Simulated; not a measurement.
# C3H11BS: a dynamics run

Wanted: a converged dynamics run for C3H11BS, and a check of what comes out. The structure is shown as the input types it.

Computed with an electronic-structure code (UKS BHLYP-D4/STO-3G, unless a step's input says otherwise).

1 further run of the same task is left out (it didn't finish).

**1. The structure to begin with**

Bond lengths (14 of 15 bonds, heavy atoms first): B1–S2 2.208 Å, B1–C3 1.594 Å, B1–C4 1.597 Å, B1–C6 1.859 Å, B1–H5 1.323 Å, S2–H7 1.330 Å, C3–H8 1.088 Å, C3–H9 1.087 Å, C3–H10 1.088 Å, C4–H11 1.089 Å, C4–H12 1.089 Å, C4–H13 1.089 Å, C6–H14 1.085 Å, C6–H15 1.087 Å. Angles (14 of 29 angles, heavy atoms first): S2–B1–C3 106.5°, S2–B1–C4 107.2°, S2–B1–C6 102.9°, C3–B1–C4 120.6°, C3–B1–C6 109.5°, C4–B1–C6 108.7°, B1–S2–H7 94.4°, S2–B1–H5 54.4°, C3–B1–H5 118.5°, C4–B1–H5 120.9°, H5–B1–C6 48.5°, B1–C3–H8 111.8°, B1–C3–H9 111.5°, B1–C3–H10 112.9°.

Coordinates:

```xyz
16

B     0.0365   -0.0600   -0.2262
S     2.1843   -0.3103   -0.6744
C    -0.7171   -1.2725   -0.9343
C    -0.3459    1.4501   -0.5768
H     0.9817   -0.3336    0.6582
C    -0.0304   -0.2787    1.6188
H     2.4974    0.9486   -0.3830
H    -1.7913   -1.2351   -0.7643
H    -0.5777   -1.2534   -2.0126
H    -0.3717   -2.2447   -0.5903
H     0.2328    2.1836   -0.0169
H    -0.1915    1.6628   -1.6336
H    -1.3966    1.6501   -0.3741
H     0.2980    0.5850    2.1875
H     0.3061   -1.1928    2.1013
H    -1.1146   -0.2993    1.6206
```

**2. The calculation**

The input, input.yaml:

```yaml
crystal:
  periodic: [false, false, false]
  atoms:
    - { symbol: B, position_ang: [0.0365, -0.06, -0.2262] }
    - { symbol: S, position_ang: [2.1843, -0.3103, -0.6744] }
    - { symbol: C, position_ang: [-0.7171, -1.2725, -0.9343] }
    - { symbol: C, position_ang: [-0.3459, 1.4501, -0.5768] }
    - { symbol: H, position_ang: [0.9817, -0.3336, 0.6582] }
    - { symbol: C, position_ang: [-0.0304, -0.2787, 1.6188] }
    - { symbol: H, position_ang: [2.4974, 0.9486, -0.383] }
    - { symbol: H, position_ang: [-1.7913, -1.2351, -0.7643] }
    - { symbol: H, position_ang: [-0.5777, -1.2534, -2.0126] }
    - { symbol: H, position_ang: [-0.3717, -2.2447, -0.5903] }
    - { symbol: H, position_ang: [0.2328, 2.1836, -0.0169] }
    - { symbol: H, position_ang: [-0.1915, 1.6628, -1.6336] }
    - { symbol: H, position_ang: [-1.3966, 1.6501, -0.3741] }
    - { symbol: H, position_ang: [0.298, 0.585, 2.1875] }
    - { symbol: H, position_ang: [0.3061, -1.1928, 2.1013] }
    - { symbol: H, position_ang: [-1.1146, -0.2993, 1.6206] }
magnetization:
  spin_polarized: true
basis:
  gaussian: { orbitals: STO-3G }
hamiltonian:
  xc: bhlyp
  dispersion: d4
md:
  timestep: 0.5
  n_steps: 150
  ensemble: nve
  temperature: 600.0
  initial_velocities: maxwell_boltzmann
  seed: 490755
```

Launch:

```
dft run input.yaml --threads 1 --pin off --max-ram 2048MiB --backend cpu --events-out ev --progress --plain --runs-dir out
```

Output:

```text
Error: YAML parse error: error: line 25 column 7: hamiltonian.xc: unknown variant `bhlyp`, expected one of `lda`, `lda-pw`, `pw92`, `pbe`, `pbesol`, `rpbe`, `revpbe`, `blyp`, `pbe0`, `revpbe0`, `b3lyp`, `b3lyp5`, `hse06`, `wpbeh`, `hiss`, `lc_wpbe`, `cam_b3lyp`, `hf`, `r2scan`, `r2scanh`, `r2scan0`, `r2scan50`
  --> <input>:25:7
   |
23 |   gaussian: { orbitals: STO-3G }
24 | hamiltonian:
25 |   xc: bhlyp
   |       ^ hamiltonian.xc: unknown variant `bhlyp`, expected one of `lda`, `lda-pw`, `pw92`, `pbe`, `pbesol`, `rpbe`, `revpbe`, `blyp`, `pbe0`, `revpbe0`, `b3lyp`, `b3lyp5`, `hse06`, `wpbeh`, `hiss`, `lc_wpbe`, `cam_b3lyp`, `hf`, `r2scan`, `r2scanh`, `r2scan0`, `r2scan50`
26 |   dispersion: d4
27 | md:
   |
```

Run time: 0.01 s. Hardware: 1 thread of Arm Neoverse V2, shared host; peak memory 0.04 GiB.

**3. What went wrong**

Nothing was computed: the input was turned down at the start. Its message: «line 25 column 7: hamiltonian.xc: unknown variant `bhlyp`, expected one of `lda`, `lda-pw`, `pw92`, `pbe`, `pbesol`, `rpbe`, `revpbe`, `blyp`, ...»

The method's name matches nothing in the program's list.

What to do: name a functional from the program's list.

**4. What came out**

| quantity | value |
| --- | --- |
| ending | refused |
| cause | unknown functional or method |

No usable result came of this input.
